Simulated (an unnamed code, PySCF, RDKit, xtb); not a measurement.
# Which structure has the formula ZnNH3?, part 2 of 2

Only the formula ZnNH3 is given. Aim: find the structure of lowest free energy at 200 K, then its properties.

xtb, the unnamed code and PySCF; isolated molecules. The steps go on from the part before.

## Step 13: Frequencies after a tight-binding relaxation (GFN2-xTB)

Contents of start.xyz:

```xyz
5
c191
N     -0.854771    -0.769166     0.136522
Zn    -1.062717     0.346314    -1.248614
H     -1.102688     1.327190    -2.411770
H     -0.797682    -1.774993     0.026286
H     -1.200572    -0.559265     1.065737
```

Command:

```
$ xtb start.xyz --gfn 2 --ohess tight
```

Log (excerpt; [...] marks lines left out):

```text
* xtb version 6.7.1
[...]
          :  # basis functions                  11          :
[...]
          :  # electrons                        10          :
[...]
          :  Hamiltonian                  GFN2-xTB          :
[...]
          :  net charge                          0          :
          :  unpaired electrons                  0          :
[...]
   *** convergence criteria satisfied after 10 iterations ***
[...]
   *** GEOMETRY OPTIMIZATION CONVERGED AFTER 5 ITERATIONS ***
[...]
   *** convergence criteria satisfied after 3 iterations ***
[...]
         ::                     SUMMARY                     ::
         :::::::::::::::::::::::::::::::::::::::::::::::::::::
         :: total energy              -4.969549960217 Eh    ::
         :: gradient norm              0.000269710649 Eh/a0 ::
         :: HOMO-LUMO gap              5.017853356748 eV    ::
         ::.................................................::
         :: SCC energy                -5.018425377982 Eh    ::
         :: -> isotropic ES            0.055500155191 Eh    ::
         :: -> anisotropic ES          0.003825837431 Eh    ::
         :: -> anisotropic XC          0.003936228053 Eh    ::
         :: -> dispersion             -0.001321932095 Eh    ::
         :: repulsion energy           0.048875417765 Eh    ::
         :: add. restraining           0.000000000000 Eh    ::
         :: total charge               0.000000000000 e     ::
         :::::::::::::::::::::::::::::::::::::::::::::::::::::
[...]
         5        2.0000           -0.3486434              -9.4871 (HOMO)
         6                         -0.1642407              -4.4692 (LUMO)
[...]
     #   Z          covCN         q      C6AA      α(0)
     1   7          2.508    -0.457    32.049     8.407
     2  30          1.678     0.245   122.289    21.602
     3   1          0.891    -0.071     4.673     3.383
     4   1          0.860     0.141     1.461     1.893
     5   1          0.860     0.141     1.461     1.893
[...]
          | TOTAL ENERGY               -4.969549960217 Eh   |
          | TOTAL ENTHALPY             -4.936198126416 Eh   |
          | TOTAL FREE ENERGY          -4.967317345115 Eh   |
          | GRADIENT NORM               0.000269709322 Eh/α |
[...]
```

## Step 14: Electronic excitations (TD-CAM-B3LYP/def2-SVPD)

An in-house driver calls PySCF's response routines at TD-CAM-B3LYP/def2-SVPD; it has no typed input.

Log:

```text
coarse grid: 19976 points
cycle   1  E = -1835.6718101962  dE = -3.403e-01  |g| = 6.282e-01  |ddm| = 2.454e+00
cycle   2  E = -1835.6106533533  dE =  6.116e-02  |g| = 8.717e-01  |ddm| = 1.524e+00
cycle   3  E = -1835.7436055842  dE = -1.330e-01  |g| = 2.712e-02  |ddm| = 8.638e-01
cycle   4  E = -1835.7437674439  dE = -1.619e-04  |g| = 2.686e-02  |ddm| = 6.756e-02
cycle   5  E = -1835.7438916770  dE = -1.242e-04  |g| = 3.186e-03  |ddm| = 2.737e-02
cycle   6  E = -1835.7438951600  dE = -3.483e-06  |g| = 6.390e-04  |ddm| = 8.832e-03
final grid: 40152 points
cycle   7  E = -1835.7438752909  dE = -1.886e-07  |g| = 4.449e-04  |ddm| = 2.346e-03
cycle   8  E = -1835.7438752861  dE =  4.781e-09  |g| = 5.627e-04  |ddm| = 1.031e-03
cycle   9  E = -1835.7438753482  dE = -6.215e-08  |g| = 4.144e-05  |ddm| = 5.691e-04
cycle  10  E = -1835.7438753495  dE = -1.277e-09  |g| = 1.638e-05  |ddm| = 1.113e-04
cycle  11  E = -1835.7438753497  dE = -2.055e-10  |g| = 2.123e-06  |ddm| = 7.073e-05
converged SCF energy = -1835.7438753497

Static polarisability (au): isotropic 34.829, principal 29.560 30.664 44.263

Singlet excitations
state   eV       nm        f      main configurations
  1   5.2701    235.3   0.00021   H->L 0.97
  2   5.4935    225.7   0.07190   H->L+1 0.69, H->L+2 0.28
  3   6.2808    197.4   0.06064   H->L+2 0.69, H->L+1 0.27
  4   7.1973    172.3   0.09144   H-1->L 0.97
  5   7.6375    162.3   0.11910   H-1->L+1 0.55, H-1->L+2 0.39
  6   7.8483    158.0   0.00278   H->L+4 0.64, H->L+3 0.30
  7   8.0512    154.0   0.00057   H->L+5 0.96
  8   8.2847    149.7   0.43069   H-1->L+2 0.55, H-1->L+1 0.36

Triplet excitations (Tamm-Dancoff, eV): 4.9602 5.2067 5.4256
```

The roots found:

```tsv
excited state	energy (eV)	strength
1	5.270	0.0002
2	5.494	0.0719
3	6.281	0.0606
4	7.197	0.0914
5	7.638	0.1191
6	7.848	0.0028
7	8.051	0.0006
8	8.285	0.4307
```

## Step 15: NMR shieldings (GIAO PBE0/pcSseg-1)

An in-house driver calls PySCF's response routines at GIAO PBE0/pcSseg-1; it has no typed input.

Log:

```text
coarse grid: 19976 points
cycle   1  E = -1835.3099244401  dE = -3.489e-01  |g| = 1.067e+00  |ddm| = 2.077e+00
cycle   2  E = -1835.0702364198  dE =  2.397e-01  |g| = 1.925e+00  |ddm| = 1.208e+00
cycle   3  E = -1835.4209828529  dE = -3.507e-01  |g| = 4.274e-02  |ddm| = 7.800e-01
cycle   4  E = -1835.4210264541  dE = -4.360e-05  |g| = 3.580e-02  |ddm| = 4.595e-02
cycle   5  E = -1835.4212498215  dE = -2.234e-04  |g| = 7.869e-03  |ddm| = 2.343e-02
cycle   6  E = -1835.4212607256  dE = -1.090e-05  |g| = 5.116e-04  |ddm| = 6.063e-03
cycle   7  E = -1835.4212608021  dE = -7.647e-08  |g| = 1.577e-04  |ddm| = 7.779e-04
final grid: 40152 points
cycle   8  E = -1835.4212540523  dE = -2.547e-09  |g| = 2.698e-04  |ddm| = 3.306e-04
cycle   9  E = -1835.4212540396  dE =  1.272e-08  |g| = 5.116e-04  |ddm| = 2.420e-04
cycle  10  E = -1835.4212540578  dE = -1.821e-08  |g| = 2.258e-05  |ddm| = 1.502e-04
cycle  11  E = -1835.4212540578  dE = -7.617e-11  |g| = 8.066e-06  |ddm| = 1.734e-05
converged SCF energy = -1835.4212540578

GIAO shielding tensors (ppm)
atom      isotropic    diamagn.    paramagn.     s11        s22        s33       span
  0 N      273.875     312.691     -38.816    238.197    273.290    310.140     71.943
  1 Zn    1603.564    2520.856    -917.291   1169.372   1205.093   2436.228   1266.856
  2 H       27.573      27.844      -0.271     20.607     20.881     41.232     20.625
  3 H       31.799      30.232       1.567     24.152     26.140     45.107     20.956
  4 H       31.800      30.501       1.299     24.152     26.140     45.109     20.957
```

Isotropic shieldings (absolute, not shifts):

```tsv
atoms	shielding (ppm)
N1	273.9
Zn2	1603.6
H3	27.57
H4	31.80
H5	31.80
```

## Step 16: The cation at the same geometry (PBE0/def2-TZVPD)

Contents of input.yaml:

```yaml
crystal:
  periodic: [false, false, false]
  atoms:
    - {symbol: "N", position_ang: [-0.854771, -0.769166, 0.136522]}
    - {symbol: Zn, position_ang: [-1.062717, 0.346314, -1.248614]}
    - {symbol: H, position_ang: [-1.102688, 1.327190, -2.411770]}
    - {symbol: H, position_ang: [-0.797682, -1.774993, 0.026286]}
    - {symbol: H, position_ang: [-1.200572, -0.559265, 1.065737]}
basis:
  gaussian:
    orbitals: def2-TZVPD
total_charge: 1
magnetization:
  spin_polarized: true
  initial_magnetization: 1
hamiltonian:
  xc: {name: PBE0}
```

Command:

```
$ dft run input.yaml --threads 1 --pin off --max-ram 2610MiB --events-out events.jsonl --progress --plain --runs-dir runs
```

Log:

```text
Warning: RAYON_NUM_THREADS=1 ignored (pool sized by the plan → 1); use --threads N
[... 2 set-up lines as earlier in the session ...]
  parameter a = 0.25
  parameter kappa = 0.804
  parameter beta = 0.06672455060314922
  exchange = (1 - a)*pbe_x(kappa = kappa, mu = beta*pi^2/3) + a*exact_x
  correlation = pbe_c(beta = beta)
869 factors; their error is unknown
mean field evaluation 1: about -49916.1515 eV, gradient 7.9e1 eV
mean field evaluation 2: about -49804.3013 eV, gradient 1.4e2 eV
mean field evaluation 4: about -49938.5988 eV, gradient 2.3e1 eV
mean field evaluation 8: about -49941.3799 eV, gradient 5.9e-1 eV
mean field evaluation 16: about -49941.4812 eV, gradient 1.8e-3 eV
mean field -49941.48123968 eV, -1835.3155840063 hartree, gradient 1.7e-5 eV, S^2 0.754024; 2 other end points of the search recorded, 0 dependent functions left out
reference -49941.48127096 eV, -1835.3155851558 hartree; 20, 19 occupied and 95, 96 virtual orbitals, 869 factors
Total energy: -49941.48127096 eV, -1835.3155851558 hartree
```

It took 11 s on 1 thread of Arm Neoverse N1, shared host.

Difference from the parent: 9.17 eV.

## Step 17: The anion at the same geometry (PBE0/def2-TZVPD)

Contents of input.yaml:

```yaml
crystal:
  periodic: [false, false, false]
  atoms:
    - {symbol: N, position_ang: [-0.854771, -0.769166, 0.136522]}
    - {symbol: Zn, position_ang: [-1.062717, 0.346314, -1.248614]}
    - {symbol: H, position_ang: [-1.102688, 1.327190, -2.411770]}
    - {symbol: H, position_ang: [-0.797682, -1.774993, 0.026286]}
    - {symbol: H, position_ang: [-1.200572, -0.559265, 1.065737]}
basis:
  gaussian: {orbitals: def2-TZVPD}
total_charge: -1
magnetization: {spin_polarized: true, initial_magnetization: 1}
scf: {lower_state_search: "off"}
hamiltonian: {xc: {name: PBE0}}
```

Command:

```
$ dft run input.yaml --threads 1 --pin off --max-ram 2610MiB --events-out events.jsonl --progress --plain --runs-dir runs
```

Log (excerpt; [...] marks lines left out):

```text
Warning: RAYON_NUM_THREADS=1 ignored (pool sized by the plan → 1); use --threads N
[... 2 set-up lines as earlier in the session ...]
[...]
869 factors; their error is unknown
[...]
mean field -49950.10973057 eV, -1835.6326751979 hartree, gradient 2.1e-6 eV, S^2 0.750556; 0 other end points of the search recorded, 0 dependent functions left out
reference -49950.10976276 eV, -1835.6326763809 hartree; 21, 20 occupied and 94, 95 virtual orbitals, 869 factors
Total energy: -49950.10976276 eV, -1835.6326763809 hartree
Checks for a lower state left out: stability, starts, cluster_reference, orbital_swaps, neighbouring_geometries, increment
```

Wall time 11 s (1 thread of Arm Neoverse N1, shared host).

Parent less the species with the added electron: -0.54 eV. The extra electron isn't bound at this geometry, so the number measures the basis, not the molecule.

## Step 18: The triplet at the same geometry (PBE0/def2-TZVPD)

Contents of input.yaml:

```yaml
crystal:
  periodic: [false, false, false]
  atoms:
    - {symbol: "N", position_ang: [-0.854771, -0.769166, 0.136522]}
    - {symbol: Zn, position_ang: [-1.062717, 0.346314, -1.248614]}
    - {symbol: H, position_ang: [-1.102688, 1.327190, -2.411770]}
    - {symbol: H, position_ang: [-0.797682, -1.774993, 0.026286]}
    - {symbol: H, position_ang: [-1.200572, -0.559265, 1.065737]}
basis:
  gaussian:
    orbitals: def2-TZVPD
magnetization:
  spin_polarized: true
  initial_magnetization: 2
hamiltonian:
  xc: {name: PBE0}
```

Command:

```
$ dft run input.yaml --threads 1 --pin off --max-ram 2610MiB --events-out events.jsonl --progress --plain --runs-dir runs
```

Log (excerpt; [...] marks lines left out):

```text
Warning: RAYON_NUM_THREADS=1 ignored (pool sized by the plan → 1); use --threads N
[... 7 set-up lines as earlier in the session ...]
869 factors; their error is unknown
mean field evaluation 1: about -49930.8355 eV, gradient 5.8e1 eV
mean field evaluation 2: about -49852.3708 eV, gradient 1.3e2 eV
mean field evaluation 4: about -49939.2054 eV, gradient 3.4e1 eV
mean field evaluation 8: about -49945.7336 eV, gradient 2.3e0 eV
mean field evaluation 16: about -49945.8699 eV, gradient 9.8e-3 eV
mean field evaluation 32: about -49945.6265 eV, gradient 3.2e0 eV
mean field -49945.86990064 eV, -1835.4768643221 hartree, gradient 1.2e-5 eV, S^2 2.004181; 6 other end points of the search recorded, 0 dependent functions left out
reference -49945.86994822 eV, -1835.4768660706 hartree; 21, 19 occupied and 94, 96 virtual orbitals, 869 factors
Total energy: -49945.86994822 eV, -1835.4768660706 hartree
```

It took 21 s on 1 thread of Arm Neoverse N1, shared host.

It lies 4.78 eV above the singlet.

## Step 19: Stability of the closed-shell solution (PBE0/def2-SVP)

Contents of calc.py:

```python
# [NH2][ZnH]
from pyscf import gto, dft

mol = gto.M(
    atom=[
    ('N', (-0.854771, -0.769166, 0.136522)),
    ('Zn', (-1.062717, 0.346314, -1.248614)),
    ('H', (-1.102688, 1.327190, -2.411770)),
    ('H', (-0.797682, -1.774993, 0.026286)),
    ('H', (-1.200572, -0.559265, 1.065737)),
],
    verbose=3,
    basis='def2-svp',
    max_memory=1860,
)

mf = dft.RKS(mol)
mf.xc = 'pbe0'
mf = mf.density_fit(auxbasis='def2-universal-jkfit')
mf.max_cycle = 100
mf.grids.level = 3
mf.kernel()
if not mf.converged:
    mf = mf.newton().run(mf.mo_coeff, mf.mo_occ)

energy = mf.e_tot
print('E(%s) = %.9f' % ('PBE0', energy))
mo_i, mo_e, stable_i, stable_e = mf.stability(internal=True, external=True, return_status=True)
print('stable: internal', stable_i, 'external', stable_e)
```

Command:

```
$ OMP_NUM_THREADS=1 python calc.py
```

Log:

```text
converged SCF energy = -1835.31891075861
E(PBE0) = -1835.318910759
<class 'pyscf.df.df_jk.DFRKS'> wavefunction is stable in the internal stability analysis
<class 'pyscf.df.df_jk.DFRKS'> wavefunction is stable in the real -> complex stability analysis
<class 'pyscf.df.df_jk.DFRKS'> wavefunction is stable in the RHF/RKS -> UHF/UKS stability analysis
stable: internal True external True
```

## Step 20: Summary of results

The summary covers parts 1 to 2.

| quantity | value |
| --- | --- |
| lowest structure found | [NH2][ZnH], singlet, Cs |
| next finalist | [NH3][Zn] ‡, triplet, 65.2 kcal/mol higher in G |
| share at equilibrium, among the finalists | 100.0 % |
| funnel | 17 starts, 4 minima at GFN2-xTB, 5 screening runs, 3 relaxed, 2 ranked |
| harmonic wavenumbers, lowest and highest (B3LYP/6-31G*) | 249 and 3644 cm⁻¹ |
| rotational constants, same geometry | 11.56, 0.3464, 0.3375 cm⁻¹ |
| dipole moment (PBE0/def2-TZVPD) | 0.81 D |
| HOMO energy (PBE0/def2-TZVPD) | -6.79 eV |
| LUMO energy (PBE0/def2-TZVPD) | -0.38 eV |
| HOMO–LUMO gap (PBE0/def2-TZVPD) | 6.41 eV |
| lowest excitation (TD-CAM-B3LYP/def2-SVPD) | 5.27 eV (f = 0.000) |
| strongest of the states computed, same level | 8.28 eV (f = 0.431) |
| lowest triplet excitation, same level, Tamm-Dancoff | 4.96 eV |
| vertical ionisation energy | 9.17 eV |
| vertical electron affinity | -0.54 eV (unbound: the value depends on the basis) |
| vertical triplet less singlet | +4.78 eV |

The search ends on `[NH2][ZnH]`. The margin of 65.2 kcal/mol over the next finalist is beyond the usual error of the last level; it says nothing of structures that weren't ranked. B3LYP/6-31G*, HF/def2-TZVPP and MP2/def2-TZVPP already put its bonding pattern lowest among the structures in one piece. A candidate that fell apart on refinement lay below the next finalist; fragments are not ranked, and their entropy would favour them further. Lowest found is not proven lowest: the search is finite, and each finalist counts with one conformer.

‡ marks the bonded skeleton alone, with all bonds drawn single: no Lewis structure was assigned that passes a check against the bond lengths.
